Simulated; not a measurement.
# Strontium, simple cubic under r²SCAN: ground state and equation of state, part 2 of 2

What does r²SCAN give for strontium in the simple cubic structure? We relax it, solve it on a dense k-mesh, switch on spin-orbit coupling, then scale the cell to 7 volumes from 88 to 112 % of the relaxed one and try a fit of the equation of state. The k-meshes are 8×8×8 for the relaxation; 14×14×14 for the dense run; 8×8×8 for spin-orbit coupling; 9×9×9 for the volumes.

DFT, r2SCAN, plane waves (500 eV) with PAW, scalar-relativistic. The steps go on from the part before.

### 7 Equation of state: 96 %

This is Sr in the simple cubic structure; at room conditions it is fcc.

File input.yaml:

```yaml
crystal:
  lattice:
    - [3.7714876079, 0.0, 0.0]
    - [0.0, 3.7714876079, 0.0]
    - [0.0, 0.0, 3.7714876079]
  atoms:
    - { symbol: Sr, position: [0.0, 0.0, 0.0] }
hamiltonian:
  xc: r2scan
  pseudopotentials:
    kind: paw
    paw:
      Sr: "pseudopotentials/Sr.paw"
basis:
  ecutwfc: 500
  fft_grid_basis: typed
kpoints:
  mp_grid: { grid: [9, 9, 9], shift: [0, 0, 0] }
magnetization:
  spin_polarized: false
scf:
  occupations: { method: fermi_dirac, width: 0.1 }
  lower_state_search: "off"
output:
  stress: true
  write_density: true
  write_potential: true
  elf: true
  volumetric_format: npy
```

Run with:

```
$ dft run input.yaml --threads 1 --pin off --max-ram 3584MiB --backend cpu --events-out ev --progress --plain --runs-dir out
```

The program printed, shortened:

```text
[...]
Pseudopotentials: kind: paw
Pseudopotential: Sr, paw, valence charge 10, recommended cutoff 500 eV (meta_gga), <dir>
Functional definition: r2SCAN
[...]
Crystal: 1 atoms, lattice volume = 53.646 Å³
Basis set: ecut = 500 eV, 1357 PW (Γ), exchange–correlation on 120×120×120 points (64 copies of the dense FFT grid, shifted against one another)
Bands: 9, of which v1, the nominal top of the filled ones, is band 5 counted from 1 (4 counted from 0)
Symmetry: 48 space group operations
Space group: Pm-3m (ITA 221), of the structure as read, at distance tolerance 3.8e-5 Å
k-points: 35 of 729
[...]
SCF iter   1: F=-3554.744334 eV  HF=-3554.714468 eV  |F-HF|=2.99e-2  |Δ(HF+E_count)|=         —  Δρ=3.68e-3  dr2=1.50e-2  dr2_τ=2.32e-3  ethr=1.77e-3  ⟨swp⟩=6.9  Hψ=2903  notcnv=0
[...]
SCF iter   8: F=-3554.749274 eV  HF=-3554.749274 eV  |F-HF|=5.31e-9  |Δ(HF+E_count)|=   1.31e-7  Δρ=3.85e-6  dr2=5.07e-9  dr2_τ=2.45e-9  ethr=1.00e-9  ⟨swp⟩=11.6  Hψ=2598  notcnv=0
[...]
SCF converged after 8 iterations
Free energy (F): -3554.749274 eV
[...]
E sigma→0 (E₀):  -3554.732442 eV
Entropy (-TS):   -0.033665 eV (-33.665 meV/atom)
Fermi energy:    5.164381 eV
[...]
--- Stress (GPa, compression-positive) ---
        0.312699       0.000000      -0.000000
        0.000000       0.312699       0.000000
       -0.000000       0.000000       0.312699
  P = ⅓ Tr σ = 0.3127 GPa (3.127 kbar)
--- Band table (eV; the first three rows and the last of 35) ---
  k-point 0: bands = ["-33.0005", "-14.2122", "-14.2122", "-14.2122", "1.5062", "6.0972", "6.0972", "10.7252", "10.7252"]
[...]
```

Run time: 5.9 s. Hardware: 1 thread of Intel Xeon Platinum 8259CL at 2.50GHz (Skylake/Cascade Lake), shared host; peak memory 0.6 GiB.

Density in a lattice plane of the grid's cell (edges 3.77 and 3.77 Å, at 0.000 of the third edge), which holds Sr.

Values in e/Å³, 12 rows by 12 columns:
```
2.29 2.58 1.83 0.60 0.14 0.05 0.04 0.05 0.14 0.60 1.83 2.58
2.22 1.83 0.96 0.31 0.10 0.05 0.04 0.05 0.10 0.31 0.96 1.83
0.77 0.60 0.31 0.13 0.06 0.05 0.04 0.05 0.06 0.13 0.31 0.60
0.17 0.14 0.10 0.06 0.05 0.04 0.04 0.04 0.05 0.06 0.10 0.14
0.05 0.05 0.05 0.05 0.04 0.04 0.04 0.04 0.04 0.05 0.05 0.05
0.04 0.04 0.04 0.04 0.04 0.04 0.04 0.04 0.04 0.04 0.04 0.04
0.05 0.05 0.05 0.05 0.04 0.04 0.04 0.04 0.04 0.05 0.05 0.05
0.17 0.14 0.10 0.06 0.05 0.04 0.04 0.04 0.05 0.06 0.10 0.14
0.77 0.60 0.31 0.13 0.06 0.05 0.04 0.05 0.06 0.13 0.31 0.60
2.22 1.83 0.96 0.31 0.10 0.05 0.04 0.05 0.10 0.31 0.96 1.83
2.29 2.58 1.83 0.60 0.14 0.05 0.04 0.05 0.14 0.60 1.83 2.58
1.03 2.29 2.22 0.77 0.17 0.05 0.04 0.05 0.17 0.77 2.22 2.29
```
Columns run along the first of these edges and rows up along the second, over one cell in 12 and 12 even steps from the bottom left corner. Atoms in the plane (fractional): Sr at (0.00, 0.00).

ELF in the same plane.

Ten even steps from ' ' (0.00) to '@' (0.86):
```
  ::++%%@@@@%%++::              ::++%%@@@@%%++::
++##%%@@@@@@##==::              ::==##@@@@@@%%##
@@@@@@@@@@%%**--..    ......    ..--**%%@@@@@@@@
@@@@@@@@%%**--..    ....::....    ..--**%%@@@@@@
%%%%%%##++--....  ....::--::....  ....--++##%%%%
++++==--::..    ..::--======--::..    ..::--==++
........      ..::--==++++++==--::..      ......
          ....::--==++******++==--::....        
        ....::--==++****##****++==--::....      
      ....::--==++****######****++==--::....    
        ....::--==++****##****++==--::....      
          ....::--==++******++==--::....        
........      ..::--==++++++==--::..      ......
++++==--::..    ..::--======--::..    ..::--==++
%%%%%%##++--....  ....::--::....  ....--++##%%%%
@@@@@@@@%%**--..    ....::....    ..--**%%@@@@@@
@@@@@@@@@@%%**--..    ......    ..--**%%@@@@@@@@
++##%%@@@@@@##==::              ::==##@@@@@@%%##
  ::++%%@@@@%%++::              ::++%%@@@@%%++::
    ==##@@@@%%**::              ::**%%@@@@##==  
```
Columns run along the first of these edges and rows up along the second, over one cell in 24 and 20 even steps from the bottom left corner. Atoms in the plane (fractional): Sr at (0.00, 0.00).

Both are smooth fields of the valence electrons: close to the nuclei they are not physical.

The highest ELF values outside the cores: 0.72 between the atoms, 3.1 Å from Sr.

### 8 Equation of state: 100 %

Edit input.yaml of step 7 so:

```diff
@@ -2,5 +2,5 @@
   lattice:
-    - [3.7714876079, 0.0, 0.0]
-    - [0.0, 3.7714876079, 0.0]
-    - [0.0, 0.0, 3.7714876079]
+    - [3.8231582425, 0.0, 0.0]
+    - [0.0, 3.8231582425, 0.0]
+    - [0.0, 0.0, 3.8231582425]
   atoms:
```

Run with:

```
$ dft run input.yaml --threads 1 --pin off --max-ram 3584MiB --backend cpu --events-out ev --progress --plain --runs-dir out
```

The program printed, shortened:

```text
[...]
[... 3 set-up lines as earlier in the session ...]
[...]
Crystal: 1 atoms, lattice volume = 55.881 Å³
Basis set: ecut = 500 eV, 1365 PW (Γ), exchange–correlation on 120×120×120 points (64 copies of the dense FFT grid, shifted against one another)
Bands: 9, of which v1, the nominal top of the filled ones, is band 5 counted from 1 (4 counted from 0)
[... 2 set-up lines as earlier in the session ...]
k-points: 35 of 729
[...]
SCF iter   1: F=-3554.745962 eV  HF=-3554.718964 eV  |F-HF|=2.70e-2  |Δ(HF+E_count)|=         —  Δρ=3.63e-3  dr2=1.59e-2  dr2_τ=2.12e-3  ethr=1.77e-3  ⟨swp⟩=6.8  Hψ=2933  notcnv=0
[...]
SCF iter   8: F=-3554.751343 eV  HF=-3554.751343 eV  |F-HF|=7.24e-9  |Δ(HF+E_count)|=   2.16e-7  Δρ=4.49e-6  dr2=6.69e-9  dr2_τ=2.53e-9  ethr=1.00e-9  ⟨swp⟩=8.4  Hψ=2444  notcnv=0
[...]
SCF converged after 8 iterations
Free energy (F): -3554.751343 eV
[...]
E sigma→0 (E₀):  -3554.733454 eV
Entropy (-TS):   -0.035778 eV (-35.778 meV/atom)
Fermi energy:    4.876460 eV
[...]
--- Stress (GPa, compression-positive) ---
       -0.007488      -0.000000      -0.000000
        0.000000      -0.007488       0.000000
        0.000000       0.000000      -0.007488
  P = ⅓ Tr σ = -0.0075 GPa (-0.075 kbar)
--- Band table (eV; the first three rows and the last of 35) ---
  k-point 0: bands = ["-33.3413", "-14.5660", "-14.5660", "-14.5660", "1.2692", "5.8297", "5.8297", "10.2848", "10.2848"]
[...]
```

Run time: 7.7 s. Hardware: 1 thread of Intel Xeon Platinum 8259CL at 2.50GHz (Skylake/Cascade Lake), shared host; peak memory 0.59 GiB.

### 9 Equation of state: 104 %

Edit input.yaml of step 8 so:

```diff
@@ -2,5 +2,5 @@
   lattice:
-    - [3.8231582425, 0.0, 0.0]
-    - [0.0, 3.8231582425, 0.0]
-    - [0.0, 0.0, 3.8231582425]
+    - [3.8734687257, 0.0, 0.0]
+    - [0.0, 3.8734687257, 0.0]
+    - [0.0, 0.0, 3.8734687257]
   atoms:
```

Run with:

```
$ dft run input.yaml --threads 1 --pin off --max-ram 3584MiB --backend cpu --events-out ev --progress --plain --runs-dir out
```

The program printed, shortened:

```text
[...]
[... 3 set-up lines as earlier in the session ...]
[...]
Crystal: 1 atoms, lattice volume = 58.117 Å³
Basis set: ecut = 500 eV, 1419 PW (Γ), exchange–correlation on 120×120×120 points (64 copies of the dense FFT grid, shifted against one another)
Bands: 9, of which v1, the nominal top of the filled ones, is band 5 counted from 1 (4 counted from 0)
[... 2 set-up lines as earlier in the session ...]
k-points: 35 of 729
[...]
SCF iter   1: F=-3554.744031 eV  HF=-3554.719652 eV  |F-HF|=2.44e-2  |Δ(HF+E_count)|=         —  Δρ=3.56e-3  dr2=1.63e-2  dr2_τ=2.00e-3  ethr=1.77e-3  ⟨swp⟩=6.8  Hψ=2938  notcnv=0
[...]
SCF iter   8: F=-3554.749301 eV  HF=-3554.749301 eV  |F-HF|=6.53e-9  |Δ(HF+E_count)|=   2.00e-7  Δρ=4.37e-6  dr2=6.53e-9  dr2_τ=2.89e-9  ethr=1.00e-9  ⟨swp⟩=11.9  Hψ=2603  notcnv=0
[...]
SCF converged after 8 iterations
Free energy (F): -3554.749301 eV
[...]
E sigma→0 (E₀):  -3554.730420 eV
Entropy (-TS):   -0.037761 eV (-37.761 meV/atom)
Fermi energy:    4.610906 eV
[...]
--- Stress (GPa, compression-positive) ---
       -0.277356      -0.000000       0.000000
       -0.000000      -0.277356       0.000000
       -0.000000       0.000000      -0.277356
  P = ⅓ Tr σ = -0.2774 GPa (-2.774 kbar)
--- Band table (eV; the first three rows and the last of 35) ---
  k-point 0: bands = ["-33.6610", "-14.8961", "-14.8961", "-14.8961", "1.0516", "5.5798", "5.5798", "9.8757", "9.8757"]
[...]
```

Run time: 7 s. Hardware: 1 thread of Intel Xeon Platinum 8259CL at 2.50GHz (Skylake/Cascade Lake), shared host; peak memory 0.59 GiB.

### 10 Equation of state: 108 %

Edit input.yaml of step 9 so:

```diff
@@ -2,5 +2,5 @@
   lattice:
-    - [3.8734687257, 0.0, 0.0]
-    - [0.0, 3.8734687257, 0.0]
-    - [0.0, 0.0, 3.8734687257]
+    - [3.922505181, 0.0, 0.0]
+    - [0.0, 3.922505181, 0.0]
+    - [0.0, 0.0, 3.922505181]
   atoms:
@@ -25,5 +25 @@
   stress: true
-  write_density: true
-  write_potential: true
-  elf: true
-  volumetric_format: npy
```

Run with:

```
$ dft run input.yaml --threads 1 --pin off --max-ram 3584MiB --backend cpu --events-out ev --progress --plain --runs-dir out
```

The program printed, shortened:

```text
[...]
[... 3 set-up lines as earlier in the session ...]
[...]
Crystal: 1 atoms, lattice volume = 60.352 Å³
Basis set: ecut = 500 eV, 1551 PW (Γ), exchange–correlation on 120×120×120 points (64 copies of the dense FFT grid, shifted against one another)
Bands: 9, of which v1, the nominal top of the filled ones, is band 5 counted from 1 (4 counted from 0)
[... 2 set-up lines as earlier in the session ...]
k-points: 35 of 729
[...]
SCF iter   1: F=-3554.738440 eV  HF=-3554.716751 eV  |F-HF|=2.17e-2  |Δ(HF+E_count)|=         —  Δρ=3.47e-3  dr2=1.63e-2  dr2_τ=1.88e-3  ethr=1.77e-3  ⟨swp⟩=6.8  Hψ=2937  notcnv=0
[...]
SCF iter   8: F=-3554.743811 eV  HF=-3554.743811 eV  |F-HF|=4.52e-9  |Δ(HF+E_count)|=   1.85e-7  Δρ=3.82e-6  dr2=4.86e-9  dr2_τ=1.73e-9  ethr=1.00e-9  ⟨swp⟩=5.0  Hψ=1140  notcnv=0
[...]
SCF converged after 8 iterations
Free energy (F): -3554.743811 eV
[...]
E sigma→0 (E₀):  -3554.724018 eV
Entropy (-TS):   -0.039586 eV (-39.586 meV/atom)
Fermi energy:    4.365476 eV
[...]
--- Stress (GPa, compression-positive) ---
       -0.503826      -0.000000       0.000000
       -0.000000      -0.503826       0.000000
        0.000000       0.000000      -0.503826
  P = ⅓ Tr σ = -0.5038 GPa (-5.038 kbar)
```

Wall time 6.1 s (1 thread of Intel Xeon Platinum 8259CL at 2.50GHz (Skylake/Cascade Lake), shared host); peak memory 0.59 GiB.

### 11 Equation of state: 112 %

Edit input.yaml of step 10 so:

```diff
@@ -2,5 +2,5 @@
   lattice:
-    - [3.922505181, 0.0, 0.0]
-    - [0.0, 3.922505181, 0.0]
-    - [0.0, 0.0, 3.922505181]
+    - [3.9703453249, 0.0, 0.0]
+    - [0.0, 3.9703453249, 0.0]
+    - [0.0, 0.0, 3.9703453249]
   atoms:
```

Run with:

```
$ dft run input.yaml --threads 1 --pin off --max-ram 3584MiB --backend cpu --events-out ev --progress --plain --runs-dir out
```

The program printed, shortened:

```text
[...]
[... 3 set-up lines as earlier in the session ...]
[...]
Crystal: 1 atoms, lattice volume = 62.587 Å³
Basis set: ecut = 500 eV, 1575 PW (Γ), exchange–correlation on 120×120×120 points (64 copies of the dense FFT grid, shifted against one another)
Bands: 9, of which v1, the nominal top of the filled ones, is band 5 counted from 1 (4 counted from 0)
[... 1 set-up line as earlier in the session ...]
Space group: Pm-3m (ITA 221), of the structure as read, at distance tolerance 4.0e-5 Å
k-points: 35 of 729
[...]
SCF iter   1: F=-3554.730310 eV  HF=-3554.711061 eV  |F-HF|=1.92e-2  |Δ(HF+E_count)|=         —  Δρ=3.35e-3  dr2=1.59e-2  dr2_τ=1.80e-3  ethr=1.77e-3  ⟨swp⟩=6.8  Hψ=2941  notcnv=0
[...]
SCF iter   8: F=-3554.735420 eV  HF=-3554.735420 eV  |F-HF|=2.50e-9  |Δ(HF+E_count)|=   1.21e-7  Δρ=2.86e-6  dr2=2.96e-9  dr2_τ=1.03e-9  ethr=1.00e-9  ⟨swp⟩=5.0  Hψ=1134  notcnv=0
[...]
SCF converged after 8 iterations
Free energy (F): -3554.735420 eV
[...]
E sigma→0 (E₀):  -3554.714822 eV
Entropy (-TS):   -0.041197 eV (-41.197 meV/atom)
Fermi energy:    4.137934 eV
[...]
--- Stress (GPa, compression-positive) ---
       -0.693771       0.000000       0.000000
        0.000000      -0.693771       0.000000
        0.000000       0.000000      -0.693771
  P = ⅓ Tr σ = -0.6938 GPa (-6.938 kbar)
```

Run time: 5.3 s. Hardware: 1 thread of Intel Xeon Platinum 8259CL at 2.50GHz (Skylake/Cascade Lake), shared host; peak memory 0.59 GiB.

### 12 The equation of state

The cell was scaled evenly, with its shape and the fractional positions fixed.

| V (Å³/atom) | E − E₀ (meV/atom) | P from the stress (GPa) | P from the fit (GPa) |
| --- | --- | --- | --- |
| 49.176 | 18.1 | 1.13 | 1.03 |
| 51.411 | 6.9 | 0.69 | 0.60 |
| 53.646 | 1.1 | 0.31 | 0.23 |
| 55.881 | 0.1 | -0.01 | -0.08 |
| 58.117 | 3.2 | -0.28 | -0.34 |
| 60.352 | 9.6 | -0.50 | -0.57 |
| 62.587 | 18.8 | -0.69 | -0.76 |

A third-order Birch-Murnaghan fit gives V₀ = 55.273 Å³/atom, B₀ = 7.4 GPa and B₀′ = 3.1; it misses no point by more than 0.04 meV/atom.

The fit is made to E(σ → 0), while the stress belongs to the free energy F; that is one source of the offset between the two pressures.

### 13 What came out

This closing draws on all 2 parts.

| quantity | value |
| --- | --- |
| space group (spins left aside) | Pm-3m (No. 221) |
| conventional cell | a = 3.823 Å |
| volume | 55.881 Å³/atom |
| shortest distance | 3.823 Å |
| gap on the mesh | none (levels filled in part) |
| relative to fcc | +375 meV/atom |
| V₀, B₀, B₀′ | 55.273 Å³/atom, 7.4 GPa, 3.1 |

What this shows: The relaxation shrank the cell by 8.1 % in volume. It lies 375 meV/atom above the element's reference form at the same level (fcc, from a run of its own), so it is far from stable. Levels at the Fermi energy are filled in part, as in a metal. Totals with and without spin-orbit coupling (+4.4 eV/atom apart) can't be read as binding, since the two-component data shift the zero of energy. The fitted modulus is 7.4 GPa, a soft solid. The symmetry was held, so the structure may be unstable against distortions that break it.
